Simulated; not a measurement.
**Li3Sc: structure types compared**

Aim: relax 2 candidate structures of Li3Sc by the same steps and rank them by energy.

Computed with an electronic-structure code (DFT PBE, scalar-relativistic, plane waves, PAW, unless a step's input says otherwise).

## 1. Starting point

It takes space group P6/mmm (No. 191, hexagonal). Conventional cell: a = 4.530 Å, b = 4.530 Å, c = 4.780 Å, α = 90.00°, β = 90.00°, γ = 120.00°. Around Li (site symmetry 6/mmm) lie 2 Sc at 2.39 Å. Li (site symmetry -6m2) has 3 Sc at 2.62 Å and 3 Li at 2.62 Å as nearest neighbours. Around Sc (site symmetry 6/mmm) lie 8 Li at 2.39 to 2.62 Å.

Structure file:

```xyz
4
Lattice="4.5295 0.0000 0.0000 -2.2648 3.9227 0.0000 0.0000 0.0000 4.7804" Properties=species:S:1:pos:R:3 pbc="T T T"
Li    0.0000    0.0000    2.3902
Li    0.0000    2.6151    0.0000
Li    2.2648    1.3076    0.0000
Sc    0.0000    0.0000    0.0000
```

This is candidate A: Li3N type (P6/mmm, No. 191).

## 2. Probe: one point at the start (candidate A)

input.yaml

```yaml
crystal:
  lattice:
    - [4.5295172213, 0.0, 0.0]
    - [-2.2647586106, 3.9226769806, 0.0]
    - [0.0, 0.0, 4.7804353942]
  atoms:
    - { symbol: Li, position: [0.0, 0.0, 0.5] }
    - { symbol: Li, position: [0.3333333333, 0.6666666667, 0.0] }
    - { symbol: Li, position: [0.6666666667, 0.3333333333, 0.0] }
    - { symbol: Sc, position: [0.0, 0.0, 0.0] }
basis:
  ecutwfc: 420
kpoints:
  mp_grid: { grid: [6, 6, 4] }
hamiltonian:
  xc: pbe
scf:
  occupations: { method: gaussian, width: 0.1 }
  lower_state_search: "off"
output:
  forces: true
  stress: true
  eigenvalues: true
```

On the command line:

```
$ dft run input.yaml --threads 1 --pin off --max-ram 2560MiB --backend cpu --events-out ev --progress --plain --runs-dir out
```

The program printed (excerpt; [...] marks lines left out):

```text
[...]
SCF converged after 8 iterations
Free energy (F): -2745.125331 eV
[...]
E sigma→0 (E₀):  -2745.109416 eV
Entropy (-TS):   -0.031830 eV (-7.957 meV/atom)
Fermi energy:    3.234363 eV
[...]
--- Forces (eV/Å), atoms counted from 1 ---
  atom   1  Li     0.00000000    -0.00000000     0.00000000
  atom   2  Li     0.00000000    -0.00000000     0.00000000
  atom   3  Li    -0.00000000     0.00000000     0.00000000
  atom   4  Sc    -0.00000000     0.00000000     0.00000000
[...]
--- Stress (GPa, compression-positive) ---
        7.904251      -0.000000       0.000000
       -0.000000       7.904251       0.000000
        0.000000       0.000000      10.857042
  P = ⅓ Tr σ = 8.8885 GPa (88.885 kbar)
--- Band table (eV; the first three rows and the last of 21) ---
  k-point 0: bands = ["-46.7433", "-44.6960", "-42.6785", "-42.6285", "-25.7856", "-25.2674", "-25.2674", "-0.5300", "2.9574", "2.9574", "3.3694", "3.9412", "4.3875", "4.3875"]
[...]
```

Run time: 1.7 s. Hardware: 1 thread of Arm Neoverse V1, shared host; peak memory 0.33 GiB.

From the probe: pressure 8.9 GPa, largest force 0.00 eV/Å, gap on this mesh none (metal). With stress or forces this large, a rough relaxation on a coarse mesh goes ahead of the careful one.

## 3. Coarse relaxation (candidate A)

Changes to input.yaml since step 2:

```diff
@@ -23 +23,6 @@
   eigenvalues: true
+relax:
+  adjacent_minimum: "off"
+  f_tol: 0.04
+  max_steps: 70
+  cell: { stress_tol: 0.4 }
```

On the command line:

```
$ dft run input.yaml --threads 1 --pin off --max-ram 2560MiB --backend cpu --events-out ev --progress --plain --runs-dir out
```

The program printed:

```text
Warning: RAYON_NUM_THREADS=1 ignored (pool sized by the plan → 1); use --threads N
Engine: dft, aarch64-unknown-linux-gnu
Pseudopotentials: kind: paw
Pseudopotential: Li, paw, valence charge 3, recommended cutoff 420 eV (normal), Li.paw
Pseudopotential: Sc, paw, valence charge 11, recommended cutoff 420 eV (normal), Sc.paw
Functional definition: PBE
  parameter kappa = 0.804
  parameter beta = 0.06672455060314922
  exchange = pbe_x(kappa = kappa, mu = beta*pi^2/3)
  correlation = pbe_c(beta = beta)
Crystal: 4 atoms, lattice volume = 84.938 Å³
Basis set: ecut = 420 eV, 1629 PW (Γ), exchange–correlation on 64×64×64 points (8 copies of the dense FFT grid, shifted against one another)
Bands: 14, of which v1, the nominal top of the filled ones, is band 10 counted from 1 (9 counted from 0)
Symmetry: 24 space group operations
Space group: P6/mmm (ITA 191), of the structure as read, at distance tolerance 4.4e-5 Å
k-points: 21 of 144
Non-local potential: Li, projectors of the file, l = 0: 3, l = 1: 2, l = 2: 1
Non-local potential: Sc, projectors of the file, l = 0: 3, l = 1: 2, l = 2: 3, l = 3: 1
PAW form: soft (Blöchl's): semilocal exchange-correlation on the pseudo side does not see the compensation charge
PAW one-centre angular grid: Li, 110 points (default); XC on 64 Gauss nodes
PAW one-centre angular grid: Sc, 590 points (default); XC on 64 Gauss nodes
Initial density: superposition of atomic densities (neutral atoms: chi_scale 0, normalization atom), corrected by the library's trained network
Initial wavefunctions: pseudopotential atomic-orbital guess
Functional: x = pbe(κ = 0.804, μ = 0.2195149727645171), c = pbe(β = 0.06672455060314922)
SCF iter   1: F=—  HF=-2745.179210 eV  |F-HF|=—  |Δ(HF+E_count)|=         —  Δρ=1.56e-2  dr2=2.36e-1  ethr=1.77e-3  ⟨swp⟩=4.2  Hψ=1436  notcnv=0
preconditioner: auto → Kerker (q_TF=auto, 2.144 Å⁻¹)  [metal: Δε(μ)=0.067 eV  Ē_g=1.861 eV  σ=0.100 eV  W_gap=0.36  n_scr=20 (ndim 8)  ℏωp=9.9 eV  f_vac=0.000  D(μ)=4.53/eV (n_scr^D=52)]
SCF iter   2: F=—  HF=-2745.131088 eV  |F-HF|=—  |Δ(HF+E_count)|=   4.81e-2  Δρ=7.35e-3  dr2=5.65e-2  ethr=1.18e-3  ⟨swp⟩=1.3  Hψ=469  notcnv=0
SCF iter   3: F=—  HF=-2745.125227 eV  |F-HF|=—  |Δ(HF+E_count)|=   5.86e-3  Δρ=1.53e-3  dr2=2.56e-3  ethr=2.82e-4  ⟨swp⟩=2.0  Hψ=386  notcnv=0
SCF iter   4: F=—  HF=-2745.125405 eV  |F-HF|=—  |Δ(HF+E_count)|=   1.79e-4  Δρ=8.73e-4  dr2=1.23e-3  ethr=1.28e-5  ⟨swp⟩=1.8  Hψ=376  notcnv=0
SCF iter   5: F=—  HF=-2745.125318 eV  |F-HF|=—  |Δ(HF+E_count)|=   8.73e-5  Δρ=1.71e-4  dr2=7.21e-5  ethr=6.16e-6  ⟨swp⟩=1.4  Hψ=304  notcnv=0
SCF iter   6: F=—  HF=-2745.125331 eV  |F-HF|=—  |Δ(HF+E_count)|=   1.33e-5  Δρ=9.72e-5  dr2=1.15e-5  ethr=3.60e-7  ⟨swp⟩=2.0  Hψ=332  notcnv=0
SCF iter   7: F=—  HF=-2745.125331 eV  |F-HF|=—  |Δ(HF+E_count)|=   1.48e-7  Δρ=1.07e-5  dr2=1.30e-7  ethr=5.75e-8  ⟨swp⟩=2.0  Hψ=336  notcnv=0
SCF iter   8: F=-2745.125331 eV  HF=-2745.125331 eV  |F-HF|=7.67e-9  |Δ(HF+E_count)|=   5.45e-8  Δρ=5.15e-6  dr2=2.92e-8  ethr=5.00e-10  ⟨swp⟩=4.1  Hψ=926  notcnv=0
SCF 1 converged in 8 iterations: F = -2745.125331 eV  dr2 = 2.92e-8
relax step   1: F+E_penalty+E_count = -2745.12533133 eV  Δ(F+E_penalty+E_count) = +0.000e0 eV  max|allowed force component| = 5.898e-17 eV/Å  Δτ_max = 0.0000 Å  P = +8.889 GPa  Ω = 84.938 Å³  (8 SCF iters, dr2 threshold 1.00e-7 eV, accepted)
Crystal: 4 atoms, lattice volume = 96.318 Å³
Basis set: ecut = 420 eV, 1895 PW (Γ), exchange–correlation on 64×64×64 points (8 copies of the dense FFT grid, shifted against one another)
Initial density: handed on by an earlier stage of this run
Initial wavefunctions: those handed on with the density
iter 1 solved again at ethr=6.86e-4 eV; its pass at ethr=3.10e-3 eV (dr2=1.37e-1 eV) is discarded
SCF iter   1: F=—  HF=-2745.675671 eV  |F-HF|=—  |Δ(HF+E_count)|=         —  Δρ=8.23e-3  dr2=1.37e-1  ethr=6.86e-4  ⟨swp⟩=1.0  Hψ=1778  notcnv=0
preconditioner: auto → Kerker (q_TF=auto, 2.099 Å⁻¹)  [metal: Δε(μ)=0.037 eV  Ē_g=1.739 eV  σ=0.100 eV  W_gap=0.21  n_scr=20 (ndim 8)  ℏωp=9.3 eV  f_vac=0.000  D(μ)=9.50/eV (n_scr^D=120)]
SCF iter   2: F=—  HF=-2745.657181 eV  |F-HF|=—  |Δ(HF+E_count)|=   1.85e-2  Δρ=3.28e-3  dr2=3.18e-2  ethr=6.83e-4  ⟨swp⟩=1.0  Hψ=294  notcnv=0
SCF iter   3: F=—  HF=-2745.652047 eV  |F-HF|=—  |Δ(HF+E_count)|=   5.13e-3  Δρ=1.19e-3  dr2=3.95e-3  ethr=1.59e-4  ⟨swp⟩=1.7  Hψ=319  notcnv=0
SCF iter   4: F=—  HF=-2745.651451 eV  |F-HF|=—  |Δ(HF+E_count)|=   5.97e-4  Δρ=4.30e-4  dr2=3.24e-4  ethr=1.97e-5  ⟨swp⟩=1.9  Hψ=328  notcnv=0
SCF iter   5: F=—  HF=-2745.651551 eV  |F-HF|=—  |Δ(HF+E_count)|=   1.01e-4  Δρ=1.29e-4  dr2=2.03e-5  ethr=1.62e-6  ⟨swp⟩=2.0  Hψ=342  notcnv=0
SCF iter   6: F=—  HF=-2745.651557 eV  |F-HF|=—  |Δ(HF+E_count)|=   5.72e-6  Δρ=3.41e-5  dr2=1.76e-6  ethr=1.02e-7  ⟨swp⟩=1.7  Hψ=356  notcnv=0
SCF iter   7: F=-2745.651558 eV  HF=-2745.651558 eV  |F-HF|=1.78e-8  |Δ(HF+E_count)|=   4.52e-7  Δρ=6.80e-6  dr2=7.73e-8  ethr=2.00e-9  ⟨swp⟩=5.1  Hψ=1327  notcnv=0
SCF 2 converged in 7 iterations: F = -2745.651558 eV  dr2 = 7.73e-8
relax step   2: F+E_penalty+E_count = -2745.65155761 eV  Δ(F+E_penalty+E_count) = -5.262e-1 eV  max|allowed force component| = 4.395e-17 eV/Å  Δτ_max = 0.0000 Å  P = +5.833 GPa  Ω = 96.318 Å³  energy of the carried Pulay correction = -6.201e-4 eV  (7 SCF iters, dr2 threshold 4.00e-7 eV, accepted)
Crystal: 4 atoms, lattice volume = 105.765 Å³
Basis set: ecut = 420 eV, 2045 PW (Γ), exchange–correlation on 64×64×64 points (8 copies of the dense FFT grid, shifted against one another)
iter 1 solved again at ethr=2.50e-4 eV; its pass at ethr=3.10e-3 eV (dr2=5.01e-2 eV) is discarded
SCF iter   1: F=—  HF=-2745.972442 eV  |F-HF|=—  |Δ(HF+E_count)|=         —  Δρ=4.85e-3  dr2=4.94e-2  ethr=2.50e-4  ⟨swp⟩=1.0  Hψ=1875  notcnv=0
preconditioner: auto → Kerker (q_TF=auto, 2.067 Å⁻¹)  [metal: Δε(μ)=0.003 eV  Ē_g=1.689 eV  σ=0.100 eV  W_gap=0.02  n_scr=20 (ndim 8)  ℏωp=8.8 eV  f_vac=0.000  D(μ)=9.41/eV (n_scr^D=120)]
SCF iter   2: F=—  HF=-2745.965474 eV  |F-HF|=—  |Δ(HF+E_count)|=   6.97e-3  Δρ=1.77e-3  dr2=1.12e-2  ethr=2.47e-4  ⟨swp⟩=1.0  Hψ=294  notcnv=0
SCF iter   3: F=—  HF=-2745.963605 eV  |F-HF|=—  |Δ(HF+E_count)|=   1.87e-3  Δρ=6.45e-4  dr2=1.75e-3  ethr=5.62e-5  ⟨swp⟩=1.7  Hψ=317  notcnv=0
SCF iter   4: F=—  HF=-2745.963276 eV  |F-HF|=—  |Δ(HF+E_count)|=   3.29e-4  Δρ=2.35e-4  dr2=1.59e-4  ethr=8.74e-6  ⟨swp⟩=2.0  Hψ=332  notcnv=0
SCF iter   5: F=—  HF=-2745.963389 eV  |F-HF|=—  |Δ(HF+E_count)|=   1.13e-4  Δρ=1.16e-4  dr2=2.09e-5  ethr=7.97e-7  ⟨swp⟩=2.3  Hψ=403  notcnv=0
SCF iter   6: F=—  HF=-2745.963393 eV  |F-HF|=—  |Δ(HF+E_count)|=   3.22e-6  Δρ=3.24e-5  dr2=2.21e-6  ethr=1.05e-7  ⟨swp⟩=1.9  Hψ=378  notcnv=0
SCF iter   7: F=-2745.963393 eV  HF=-2745.963393 eV  |F-HF|=1.13e-8  |Δ(HF+E_count)|=   3.56e-7  Δρ=1.11e-5  dr2=2.81e-7  ethr=2.00e-9  ⟨swp⟩=5.1  Hψ=1361  notcnv=0
SCF 3 converged in 7 iterations: F = -2745.963393 eV  dr2 = 2.81e-7
relax step   3: F+E_penalty+E_count = -2745.96339298 eV  Δ(F+E_penalty+E_count) = -3.118e-1 eV  max|allowed force component| = 3.874e-17 eV/Å  Δτ_max = 0.0000 Å  P = +3.935 GPa  Ω = 105.765 Å³  energy of the carried Pulay correction = -1.065e-3 eV  (7 SCF iters, dr2 threshold 4.00e-7 eV, accepted)
[... 14 lines left out ...]
relax step   4: F+E_penalty+E_count = -2746.17501971 eV  Δ(F+E_penalty+E_count) = -2.116e-1 eV  max|allowed force component| = 1.156e-17 eV/Å  Δτ_max = 0.0000 Å  P = +2.392 GPa  Ω = 115.538 Å³  energy of the carried Pulay correction = -1.466e-3 eV  (8 SCF iters, dr2 threshold 4.00e-7 eV, accepted)
[... 12 lines left out ...]
relax step   5: F+E_penalty+E_count = -2746.29860804 eV  Δ(F+E_penalty+E_count) = -1.236e-1 eV  max|allowed force component| = 9.252e-18 eV/Å  Δτ_max = 0.0000 Å  P = +1.127 GPa  Ω = 125.696 Å³  energy of the carried Pulay correction = -1.831e-3 eV  (7 SCF iters, dr2 threshold 4.00e-7 eV, accepted)
[... 12 lines left out ...]
relax step   6: F+E_penalty+E_count = -2746.34141276 eV  Δ(F+E_penalty+E_count) = -4.280e-2 eV  max|allowed force component| = 1.793e-17 eV/Å  Δτ_max = 0.0000 Å  P = +0.068 GPa  Ω = 135.775 Å³  energy of the carried Pulay correction = -2.155e-3 eV  (7 SCF iters, dr2 threshold 4.00e-7 eV, accepted)
[... 14 lines left out ...]
relax step   7: F+E_penalty+E_count = -2746.37583349 eV  Δ(F+E_penalty+E_count) = -3.442e-2 eV  max|allowed force component| = 1.735e-17 eV/Å  Δτ_max = 0.0000 Å  P = +0.500 GPa  Ω = 135.775 Å³  stress off target by 8.98e-1 GPa  SCF on the basis re-selected at this cell (its energy is not comparable with the rows above)  (8 SCF iters)
[... 12 lines left out ...]
relax step   8: F+E_penalty+E_count = -2746.39014299 eV  Δ(F+E_penalty+E_count) = -1.431e-2 eV  max|allowed force component| = 2.602e-17 eV/Å  Δτ_max = 0.0000 Å  P = +0.171 GPa  Ω = 141.008 Å³  energy of the carried Pulay correction = -1.821e-4 eV  (6 SCF iters, dr2 threshold 4.00e-7 eV, accepted)
[... 14 lines left out ...]
relax step   9: F+E_penalty+E_count = -2746.39312787 eV  Δ(F+E_penalty+E_count) = -2.985e-3 eV  max|allowed force component| = 1.619e-17 eV/Å  Δτ_max = 0.0000 Å  P = +0.001 GPa  Ω = 144.114 Å³  energy of the carried Pulay correction = -2.870e-4 eV  (8 SCF iters, accepted)
Basis set: ecut = 420 eV, 2823 PW (Γ), exchange–correlation on 72×72×90 points (8 copies of the dense FFT grid, shifted against one another)
iter 1 solved again at ethr=6.21e-8 eV; its pass at ethr=3.10e-3 eV (dr2=1.24e-5 eV) is discarded
SCF iter   1: F=—  HF=-2746.392791 eV  |F-HF|=—  |Δ(HF+E_count)|=         —  Δρ=1.14e-4  dr2=1.74e-6  ethr=6.21e-8  ⟨swp⟩=3.1  Hψ=2244  notcnv=0
preconditioner: auto → Kerker (q_TF=auto, 1.963 Å⁻¹)  [metal: Δε(μ)=0.018 eV  Ē_g=1.466 eV  σ=0.100 eV  W_gap=0.10  n_scr=20 (ndim 8)  ℏωp=7.6 eV  f_vac=0.000  D(μ)=10.37/eV (n_scr^D=108)]
SCF iter   2: F=—  HF=-2746.393240 eV  |F-HF|=—  |Δ(HF+E_count)|=   4.49e-4  Δρ=5.81e-5  dr2=1.85e-7  ethr=8.69e-9  ⟨swp⟩=2.1  Hψ=382  notcnv=0
SCF iter   3: F=—  HF=-2746.393375 eV  |F-HF|=—  |Δ(HF+E_count)|=   1.35e-4  Δρ=1.75e-5  dr2=5.14e-8  ethr=9.26e-10  ⟨swp⟩=2.0  Hψ=494  notcnv=0
SCF iter   4: F=—  HF=-2746.393387 eV  |F-HF|=—  |Δ(HF+E_count)|=   1.18e-5  Δρ=6.08e-6  dr2=3.33e-8  ethr=2.57e-10  ⟨swp⟩=2.3  Hψ=416  notcnv=0
SCF iter   5: F=—  HF=-2746.393388 eV  |F-HF|=—  |Δ(HF+E_count)|=   1.15e-6  Δρ=1.46e-6  dr2=7.60e-9  ethr=1.66e-10  ⟨swp⟩=2.0  Hψ=329  notcnv=0
SCF iter   6: F=-2746.393388 eV  HF=-2746.393388 eV  |F-HF|=4.66e-10  |Δ(HF+E_count)|=   3.97e-8  Δρ=4.72e-7  dr2=1.76e-9  ethr=1.28e-11  ⟨swp⟩=3.1  Hψ=826  notcnv=0
SCF 10 converged in 6 iterations: F = -2746.393388 eV  dr2 = 1.76e-9
relax step  10: F+E_penalty+E_count = -2746.39338845 eV  Δ(F+E_penalty+E_count) = -2.606e-4 eV  max|allowed force component| = 9.252e-18 eV/Å  Δτ_max = 0.0000 Å  P = -0.000 GPa  Ω = 144.114 Å³  stress off target by 6.08e-2 GPa  SCF on the basis re-selected at this cell (its energy is not comparable with the rows above)  (6 SCF iters)
basis re-selected at this cell: Δ(F+E_penalty+E_count) = -2.606e-4 eV, ΔP = -0.001 GPa vs the last step (what re-selecting the basis moved, of the pressure what is left beyond the Pulay correction that the steps carried, after the strain that the cell walked since its last selection, with what the two solves' SCF thresholds leave and, on support functions, any second-order correction that the steps lacked; it is no measure of the basis error at this ecutwfc). The dense FFT grid was sized anew with the basis: this SCF ran on 36×36×45 points, the steps before it on 36×36×40, so part of this shift can come from that change (see relax.cell in the input reference). This SCF's stress stands 6.08e-2 GPa from its target on what of the cell is left free (relax.cell.stress_tol is 4.00e-1 GPa) and its largest allowed force component is 9.25e-18 eV/Å (relax.f_tol is 4.00e-2 eV/Å): within both
SCF converged after 6 iterations
Free energy (F): -2746.393388 eV
Harris-Foulkes:  -2746.393388 eV  (|F-HF|=4.66e-10)
Internal energy: -2746.341559 eV  (E = F + TS)
E sigma→0 (E₀):  -2746.367474 eV
Entropy (-TS):   -0.051829 eV (-12.957 meV/atom)
Fermi energy:    0.797172 eV
--- Per-component energies (eV) ---
  E_band       = -547.179355
  E_kinetic    = 319.796438
  E_local      = -1905.916669  (includes V_loc(G=0)·N_el)
  E_nonlocal   = -14.346412
  E_hartree    = 685.254638
  E_xc         = -130.540627
  E_vxc        = -162.713297  (∫ρ·V_xc dr)
  E_paw        = -1018.936723  (= ΣΔE_a)
  E_vpaw       = -154.510238  (= ΣTr[D̂ρ^β])
  E_aug_tail   = 0.000053  (compensation charges beyond the density's cutoff)
  E_ewald      = -681.652257
  E_smearing   = -0.051829  (= −TS)
  E_closure    = 0.000000  (closes the sum)
  Σ components = -2746.393388   (vs F -2746.393388, Δ=0.00e0)
--- Forces (eV/Å), atoms counted from 1 ---
  atom   1  Li     0.00000000     0.00000000     0.00000000
  atom   2  Li    -0.00000000     0.00000000     0.00000000
  atom   3  Li     0.00000000    -0.00000000     0.00000000
  atom   4  Sc     0.00000000    -0.00000000     0.00000000
  max |Σ_I F_I| component: 2.31e-18 eV/Å
--- Stress (GPa, compression-positive) ---
       -0.030579       0.000000       0.000000
        0.000000      -0.030579       0.000000
        0.000000       0.000000       0.060753
  P = ⅓ Tr σ = -0.0001 GPa (-0.001 kbar)
--- Band table (eV; the first three rows and the last of 21) ---
  k-point 0: bands = ["-49.7797", "-47.1068", "-45.4684", "-45.4568", "-28.5480", "-28.3279", "-28.3279", "-2.3534", "0.6946", "0.7650", "0.7650", "0.8685", "1.7016", "1.7016"]
  k-point 1: bands = ["-49.7797", "-47.1068", "-45.4684", "-45.4568", "-28.5479", "-28.3279", "-28.3279", "-2.2107", "0.0042", "0.7748", "0.7748", "0.9697", "1.6355", "1.6355"]
  k-point 2: bands = ["-49.7797", "-47.1069", "-45.4684", "-45.4568", "-28.5479", "-28.3279", "-28.3279", "-2.0132", "-0.5179", "0.7846", "0.7846", "0.9729", "1.5771", "1.5771"]
  k-point 20: bands = ["-49.7796", "-47.1069", "-45.4626", "-45.4626", "-28.5477", "-28.3285", "-28.3285", "-0.5891", "0.4004", "0.4004", "0.8186", "0.8186", "1.0951", "1.3742"]
--- Relaxed structure (8 steps of the walk, 8 accepted, 2 SCFs on fresh bases) ---
  F+E_penalty+E_count = -2746.39338845 eV   max|allowed force component| = 9.252e-18 eV/Å   (the final SCF, on the basis selected at the relaxed cell)
  cell:  # Å, volume = 144.1143 Å³
    - [5.192975438063751, -3.309572171042226e-11, 0.0]
    - [-2.5964877190032136, 4.49724865060838, 0.0]
    - [0.0, 0.0, 6.170834238290503]
  atoms:
    - { symbol: Li, position: [1.65863731484307e-33, -5.638522317744178e-35, 0.4999999999999999] }
    - { symbol: Li, position: [0.33333333333333326, 0.6666666666666667, 0.0] }
    - { symbol: Li, position: [0.6666666666666667, 0.3333333333333333, 0.0] }
    - { symbol: Sc, position: [-1.4365647496621882e-33, -2.7988039357551324e-34, 0.0] }
```

Wall time 24 s (1 thread of Arm Neoverse V1, shared host); peak memory 0.39 GiB.

The steps of the relaxation:

| step | energy from step 1 (eV/cell) | largest force component (eV/Å) | pressure (GPa) | volume (Å³) |
| --- | --- | --- | --- | --- |
| 1 | 0.0000 | 0.0000 | 8.89 | 84.94 |
| 2 | -0.5262 | 0.0000 | 5.83 | 96.32 |
| 3 | -0.8381 | 0.0000 | 3.94 | 105.77 |
| 4 | -1.0497 | 0.0000 | 2.39 | 115.54 |
| 5 | -1.1733 | 0.0000 | 1.13 | 125.70 |
| 6 | -1.2161 | 0.0000 | 0.07 | 135.78 |
| 7 | -1.2505 | 0.0000 | 0.50 | 135.78 |
| 8 | -1.2648 | 0.0000 | 0.17 | 141.01 |
| 9 | -1.2678 | 0.0000 | 0.00 | 144.11 |
| 10 | -1.2681 | 0.0000 | 0.00 | 144.11 |

Step 1 is the start. Steps 7, 10 each repeat the geometry before them on a plane-wave basis chosen anew, so the energy can jump there without any move.

|  | before | after | change |
| --- | --- | --- | --- |
| a (Å) | 4.530 | 5.193 | +14.6 % |
| b (Å) | 4.530 | 5.193 | +14.6 % |
| c (Å) | 4.780 | 6.171 | +29.1 % |
| volume (Å³/atom) | 21.23 | 36.03 | +69.7 % |
| shortest distance (Å) | 2.390 | 2.998 | +25.4 % |
| space group (0.01 Å) | P6/mmm | P6/mmm | same |

Forces and stress were held to the start's 24 operations: a distortion of lower symmetry was not tested.

(Continued in part 2 of 3.)
